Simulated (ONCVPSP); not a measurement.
**Fluorine: generating and testing an ONCV potential**

Task: generate the file, and judge it by its errors in other configurations, its logarithmic derivatives, its ghosts and its cutoff.

Program: ONCVPSP 4.0.1.1 (patched build). Reference atom: PBEsol, scalar-relativistic, spherical and spin-unpolarised. All values are calculated.

## (1) The atom and the settings

The settings as typed:

```json
{
 "element": "fluorine (F, Z = 9)",
 "type": "optimised norm-conserving Vanderbilt (ONCV)",
 "frozen core": "[He]",
 "valence charge": "7",
 "reference configuration": "2s2 2p4.5 (charge +0.5)",
 "partial waves": "2s: rc 0.80 bohr, ncon 5, nbas 9, qcut 7.2 1/bohr, local; 2p: rc 1.60 bohr, ncon 3, nbas 7, qcut 9.2 1/bohr, 2 projectors, debl 3.8 Ha; d scattering state at 0.31 Ha: rc 1.55 bohr, ncon 5, nbas 9, qcut 6.2 1/bohr, 2 projectors, debl 1.4 Ha",
 "local potential": "the s channel",
 "core correction": "Teter function, fcfact 5.5, rcfact 1.25"
}
```

## (2) The generation run

File F.dat:

```
# ATOM AND REFERENCE CONFIGURATION
# atsym  z   nc   nv     iexc    psfile
  F 9.00    1    2  -116133      upf
#
#   n    l    f
    1    0    2.00
    2    0    2.00
    2    1    4.50
#
# PSEUDOPOTENTIAL AND OPTIMIZATION
# lmax
    2
#
#   l,   rc,      ep,       ncon, nbas, qcut
    0    0.80    0.00    5    9    7.20
    1    1.60    0.00    3    7    9.20
    2    1.55    0.31    5    9    6.20
#
# LOCAL POTENTIAL
# lloc, lpopt,  rc(5),   dvloc0
    0    5    0.80    0.00
#
# VANDERBILT-KLEINMAN-BYLANDER PROJECTORs
# l, nproj, debl
    0    0    2.70
    1    2    3.80
    2    2    1.40
#
# MODEL CORE CHARGE
# icmod, fcfact, rcfact
    3    5.50    1.25
#
# LOG DERIVATIVE ANALYSIS
# epsh1, epsh2, depsh
   -3.00    5.00    0.02
#
# OUTPUT GRID
# rlmax, drl
    6.00    0.01
#
# TEST CONFIGURATIONS
# ncnf
    4
# nvcnf
#   n    l    f
    2
    2    0    2.00
    2    1    5.00
#
    2
    2    0    2.00
    2    1    4.00
#
    2
    2    0    2.00
    2    1    3.00
#
    2
    2    0    1.00
    2    1    6.00
#
```

Command:

```sh
$ oncvpsp.x < F.dat > F.out
```

What the program wrote to F.out (without the consistency checks and plot data):

```text
ONCVPSP  (Optimized Norm-Conservinng Vanderbilt PSeudopotential)
scalar-relativistic version 4.0.1.1, modified

#   n    l    f        energy (Ha)
    1    0    2.00    -2.4651831E+01
    2    0    2.00    -1.3970557E+00
    2    1    4.50    -7.0409978E-01

Reference configufation results
  iterations    23
  all-electron total energy (Ha)   -9.91719592D+01

Begin loop to  construct optimized pseudo wave functions
and semi-local pseudopoentials for all angular momenta

Calculating optimized projector #   1

 for l=   0

    Fraction of norm inside rc  0.388562
    Optimizing pswf for qcut=   7.19 a_B^-1,  ecut=  25.86 Ha
    Residual kinetic energy error=  2.28D-02 Ha

    Energy error per electron        Cutoff
         Ha          eV             Ha
         0.01000     0.27211       35.81
         0.00100     0.02721      279.44
         0.00010     0.00272      346.00
         0.00001     0.00027      383.95

   Wellstate for l =  1  n =  5
     eigenvalue =   3.0959
     asymptotic potential =   3.5959
     half-point radius =  3.6270

Calculating optimized projector #   1

 for l=   1

    Fraction of norm inside rc  0.854333
    Optimizing pswf for qcut=   9.19 a_B^-1,  ecut=  42.24 Ha
    Residual kinetic energy error=  3.10D-07 Ha

    Energy error per electron        Cutoff
         Ha          eV             Ha
         0.01000     0.27211       22.71
         0.00100     0.02721       28.58
         0.00010     0.00272       33.22
         0.00001     0.00027       37.14

Calculating optimized projector #   2

 for l=   1

    Fraction of norm inside rc  0.122218
    Optimizing pswf for qcut=   9.19 a_B^-1,  ecut=  42.24 Ha
    Residual kinetic energy error=  3.18D-06 Ha

    Energy error per electron        Cutoff
         Ha          eV             Ha
         0.01000     0.27211       24.36
         0.00100     0.02721       30.99
         0.00010     0.00272       36.30
         0.00001     0.00027       40.04

   Wellstate for l =  2  n =  3
     eigenvalue =   0.3100
     asymptotic potential =   0.8100
     half-point radius =  5.2461

   Wellstate for l =  2  n =  4
     eigenvalue =   1.7100
     asymptotic potential =   2.2100
     half-point radius =  3.4920

Calculating optimized projector #   1

 for l=   2

    Fraction of norm inside rc  0.025672
    Optimizing pswf for qcut=   6.21 a_B^-1,  ecut=  19.27 Ha
    Residual kinetic energy error=  2.16D-05 Ha

    Energy error per electron        Cutoff
         Ha          eV             Ha
         0.01000     0.27211        2.68
         0.00100     0.02721        8.12
         0.00010     0.00272       14.95
         0.00001     0.00027       23.67

Calculating optimized projector #   2

 for l=   2

    Fraction of norm inside rc  0.183434
    Optimizing pswf for qcut=   6.21 a_B^-1,  ecut=  19.27 Ha
    Residual kinetic energy error=  5.87D-04 Ha

    Energy error per electron        Cutoff
         Ha          eV             Ha
         0.01000     0.27211       11.01
         0.00100     0.02721       17.83
         0.00010     0.00272       24.31
         0.00001     0.00027       62.30

Construct Vanderbilt / Kleinmman-Bylander projectors

B matrix Hermiticity error, ll=   1
   1   2    1.2060E-04

  Orthonormal projector coefficients -7.6013E+00 -1.3074E+00

B matrix Hermiticity error, ll=   2
   1   2    1.0661E-05

  Orthonormal projector coefficients -1.0165E+01 -2.7394E+00

Model core correction analysis
  based on d2Exc/dn_idn_j

d2excae - all-electron derivatives

   -5.701012D-02   -5.064030D-02
   -5.064180D-02   -5.067760D-02

d2excps - pseudofunction derivatives with no core correction

   -5.669960D-02   -5.274206D-02
   -5.274290D-02   -5.085360D-02

rms 2nd derivative error    1.496613E-03

rmatch, rhocmatch    0.3458   13.8115

Teter function model core charge with specified parameters

d2excps - pseudofunction derivatives with core correction

   -5.465643D-02   -5.225904D-02
   -5.225936D-02   -5.065655D-02

rms 2nd derivative error    1.641424E-03

Pseudoatom total energy  -23.299954

Diagnostic tests using Vanderbilt-Kleinman-Bylander pseudopotentials
  1 or more projectors used as specified by nproj input data

   l    rcore       rmatch      e in        delta e   norm test  slope test

   0   0.8037126   0.8281151  -1.3970557  -0.0000320   0.9999979   1.0000840

   1   1.6086685   1.6575111  -0.7040998  -0.0000062   1.0000277   1.0000302
   1   1.6086685   1.6575111   3.0959002  -0.0000164   1.0000622   1.0000622

   2   1.5519534   1.5990740   0.3100000   0.0000082   1.0000348   1.0000348
   2   1.5519534   1.5990740   1.7100000   0.0000172   1.0000864   1.0000864

 Testing for bound ghosts
   n   l    E NL Schr. Eq   E Basis Diag.   E Cutoff

   2   1       -0.704106       -0.698962     86.02

   3   2       -0.014270        0.409745    182.63

 Testing for highly-localized positive-energy ghosts
       l    <radius>/rc     E Basis Diag.   E Cutoff

Test configuration 0

   n   l     f        eae           eps        diff
   1   0  2.0000  -24.65183087
   2   0  2.0000   -1.39705573   -1.39708775   -3.20D-05
   2   1  4.5000   -0.70409978   -0.70410601   -6.23D-06

    Total energies and differences
      AE_ref= -9.91719592D+01  AE_tst= -9.91719592D+01  dif=  0.00D+00
      PS_ref= -2.32999545D+01  PS_tst= -2.32999545D+01  dif= -1.42D-14
      PSP excitation error=  1.42D-14

Test configuration 1

   n   l     f        eae           eps        diff
   1   0  2.0000  -24.29729709
   2   0  2.0000   -1.09221012   -1.09148147    7.29D-04
   2   1  5.0000   -0.40614829   -0.40749225   -1.34D-03

    Total energies and differences
      AE_ref= -9.91719592D+01  AE_tst= -9.94479506D+01  dif= -2.76D-01
      PS_ref= -2.32999545D+01  PS_tst= -2.35763875D+01  dif= -2.76D-01
      PSP excitation error=  4.42D-04

Test configuration 2

   n   l     f        eae           eps        diff
   1   0  2.0000  -25.05871057
   2   0  2.0000   -1.73391728   -1.73366715    2.50D-04
   2   1  4.0000   -1.03707069   -1.03325814    3.81D-03

    Total energies and differences
      AE_ref= -9.91719592D+01  AE_tst= -9.87380723D+01  dif=  4.34D-01
      PS_ref= -2.32999545D+01  PS_tst= -2.28668708D+01  dif=  4.33D-01
      PSP excitation error=  8.03D-04

Test configuration 3

   n   l     f        eae           eps        diff
   1   0  2.0000  -26.01773783
   2   0  2.0000   -2.48991970   -2.48366802    6.25D-03
   2   1  3.0000   -1.79621314   -1.77355954    2.27D-02

    Total energies and differences
      AE_ref= -9.91719592D+01  AE_tst= -9.73313756D+01  dif=  1.84D+00
      PS_ref= -2.32999545D+01  PS_tst= -2.14718878D+01  dif=  1.83D+00
      PSP excitation error=  1.25D-02

Test configuration 4

   n   l     f        eae           eps        diff
   1   0  2.0000  -24.31933639
   2   0  1.0000   -1.11006569   -1.11146810   -1.40D-03
   2   1  6.0000   -0.42201467   -0.42606721   -4.05D-03

    Total energies and differences
      AE_ref= -9.91719592D+01  AE_tst= -9.87608925D+01  dif=  4.11D-01
      PS_ref= -2.32999545D+01  PS_tst= -2.28916780D+01  dif=  4.08D-01
      PSP excitation error=  2.79D-03
```

It took 3.2 s on 1 thread of Neoverse-V1, shared host.

All-electron and pseudo partial waves u(r) = r·R(r), from the program's wave files:

| r (bohr) | 2p AE | 2p PS |
| --- | --- | --- |
| 0.080 | 0.1005 | 0.0326 |
| 0.160 | 0.2904 | 0.1255 |
| 0.240 | 0.4824 | 0.2648 |
| 0.320 | 0.6440 | 0.4312 |
| 0.400 | 0.7671 | 0.6024 |
| 0.480 | 0.8525 | 0.7579 |
| 0.560 | 0.9047 | 0.8820 |
| 0.640 | 0.9295 | 0.9656 |
| 0.720 | 0.9331 | 1.0072 |
| 0.800 | 0.9207 | 1.0108 |
| 0.880 | 0.8966 | 0.9845 |
| 0.960 | 0.8646 | 0.9385 |
| 1.040 | 0.8271 | 0.8820 |
| 1.120 | 0.7864 | 0.8224 |
| 1.200 | 0.7440 | 0.7645 |
| 1.280 | 0.7009 | 0.7108 |
| 1.360 | 0.6581 | 0.6619 |
| 1.440 | 0.6161 | 0.6171 |
| 1.520 | 0.5754 | 0.5755 |
| 1.600 | 0.5362 | 0.5362 |
| 1.680 | 0.4988 | 0.4988 |
| 1.760 | 0.4633 | 0.4633 |
| 1.840 | 0.4297 | 0.4297 |
| 1.920 | 0.3981 | 0.3981 |
| 2.000 | 0.3684 | 0.3684 |
| 2.080 | 0.3406 | 0.3406 |

Densities times 4π (e/bohr³); a dash where the program caps the true core:

| r (bohr) | pseudo valence | true core | model core |
| --- | --- | --- | --- |
| 0.080 | 4.977 | – | 68.13 |
| 0.240 | 9.9 | 81.08 | 27.76 |
| 0.400 | 15.05 | 5.673 | 3.791 |
| 0.560 | 16.33 | 0.4212 | 0.0707 |
| 0.720 | 12.92 | 0.03286 | 0.001597 |
| 0.880 | 8.264 | 0.002653 | 1.036e-05 |
| 1.040 | 4.79 | 0.0002208 | 9.347e-06 |
| 1.200 | 2.709 | 1.884e-05 | 5.998e-06 |
| 1.360 | 1.557 | 1.618e-06 | 0 |
| 1.520 | 0.9155 | 1.74e-07 | 0 |
| 1.680 | 0.5447 | 0 | 0 |
| 1.840 | 0.3264 | 0 | 0 |
| 2.000 | 0.1969 | 0 | 0 |

## (3) Transferability, from the output's test configurations

The tests as a table, with energies relative to 2s2 2p4.5.

| valence configuration | charge | ΔE all-electron (eV) | error AE − PS (meV) |
| --- | --- | --- | --- |
| 2s2 2p5 | 0 | -7.510 | +12 |
| 2s2 2p4 | +1 | 11.807 | +22 |
| 2s2 2p3 | +2 | 50.084 | +340 |
| 2s1 2p6 | 0 | 11.186 | +76 |

## (4) Does it scatter like the atom?

Taken from the files of the generation run. The phase is arctan(r·R′/R) of the radial function R, unwrapped, with energies in Ha. A pole is an energy at which the radial function vanishes at the test radius. The pseudo phase is shifted by a multiple of π to meet the all-electron one at the reference energy. Levels narrower than the energy grid can be missing from the poles. The last column is the largest difference on the grid between −0.5 and +0.5 Ha.

| channel | radius (bohr) | reference (Ha) | poles AE | poles PS | window around the reference with phases within 0.05 rad (Ha) | largest difference near zero (rad) |
| --- | --- | --- | --- | --- | --- | --- |
| s | 0.81 | -1.40 | none | none | the whole range | 0.002 |
| p | 1.63 | -0.70 | -0.27 | -0.27 | the whole range | 0.001 |
| d | 1.57 | 0.31 | 4.11 | 4.11 | the whole range | 0.000 |

Phases (rad) along the scan:

| E (Ha) | s AE | s PS | d AE | d PS |
| --- | --- | --- | --- | --- |
| -2.98 | -0.321 | -0.326 | 1.263 | 1.263 |
| -2.54 | -0.497 | -0.499 | 1.237 | 1.237 |
| -2.10 | -0.655 | -0.656 | 1.205 | 1.205 |
| -1.66 | -0.792 | -0.792 | 1.163 | 1.163 |
| -1.22 | -0.907 | -0.908 | 1.106 | 1.106 |
| -0.78 | -1.004 | -1.005 | 1.025 | 1.025 |
| -0.34 | -1.085 | -1.087 | 0.902 | 0.902 |
| 0.10 | -1.154 | -1.156 | 0.698 | 0.698 |
| 0.54 | -1.212 | -1.215 | 0.338 | 0.338 |
| 0.98 | -1.262 | -1.266 | -0.214 | -0.214 |
| 1.42 | -1.305 | -1.310 | -0.736 | -0.736 |
| 1.86 | -1.342 | -1.349 | -1.059 | -1.059 |
| 2.30 | -1.376 | -1.384 | -1.246 | -1.246 |
| 2.74 | -1.405 | -1.416 | -1.364 | -1.364 |
| 3.18 | -1.432 | -1.444 | -1.447 | -1.447 |
| 3.62 | -1.457 | -1.471 | -1.511 | -1.511 |
| 4.06 | -1.479 | -1.496 | -1.565 | -1.565 |
| 4.50 | -1.500 | -1.519 | -1.615 | -1.616 |
| 4.94 | -1.520 | -1.541 | -1.667 | -1.668 |

## (5) Plane-wave cutoff and ghosts

Read off the output, the cutoffs (Ha) at which the residual kinetic energy of the hardest occupied pseudo-wave falls to 1 and 0.1 mHa per electron: 279 Ha and 346 Ha.

The program's own ghost test: no bound ghost flagged; no localised positive-energy state flagged.

Cutoff (Ha) at which the first wave of each channel reaches a given error (Ha per electron):

| error | s | p | d |
| --- | --- | --- | --- |
| 1.0e-02 | 35.8 | 22.7 | 2.7 |
| 3.2e-03 | 144.9 | 25.8 | 5.0 |
| 1.0e-03 | 279.4 | 28.6 | 8.1 |
| 3.2e-04 | 319.1 | 31.1 | 11.5 |
| 1.0e-04 | 346.0 | 33.2 | 15.0 |
| 3.2e-05 | 367.5 | 35.3 | 18.2 |
| 1.0e-05 | 384.0 | 37.1 | 23.7 |

## (6) Outcome

```
                                                quantity                  value
  cutoffs for 1 and 0.1 mHa per electron, occupied waves      279 Ha and 346 Ha
                                            bound ghosts             none found
                                          GHOST(+) flags     none at low energy
                            largest test error (AE − PS)  +340 meV, for 2s2 2p3
largest phase difference near zero energy, channels read              0.002 rad
 rms error of d²Exc/dn², without and with the model core      1.50 and 1.64 mHa
```

The worst unpolarised test, 2s2 2p3, is off by 340 meV on 50.1 eV; by total energies transferability rates as poor. That test lies far up in energy; among those under 40 eV, nearer to bonding, the largest error is 76 meV. By its cutoff, 279 Ha for the looser tolerance, it is very hard. At the looser tolerance the 2s wave is the slowest; 2p needs 29 Ha. No bound ghost shows below the valence levels. Near zero energy the phases of the channels with partial waves agree within 0.002 rad.
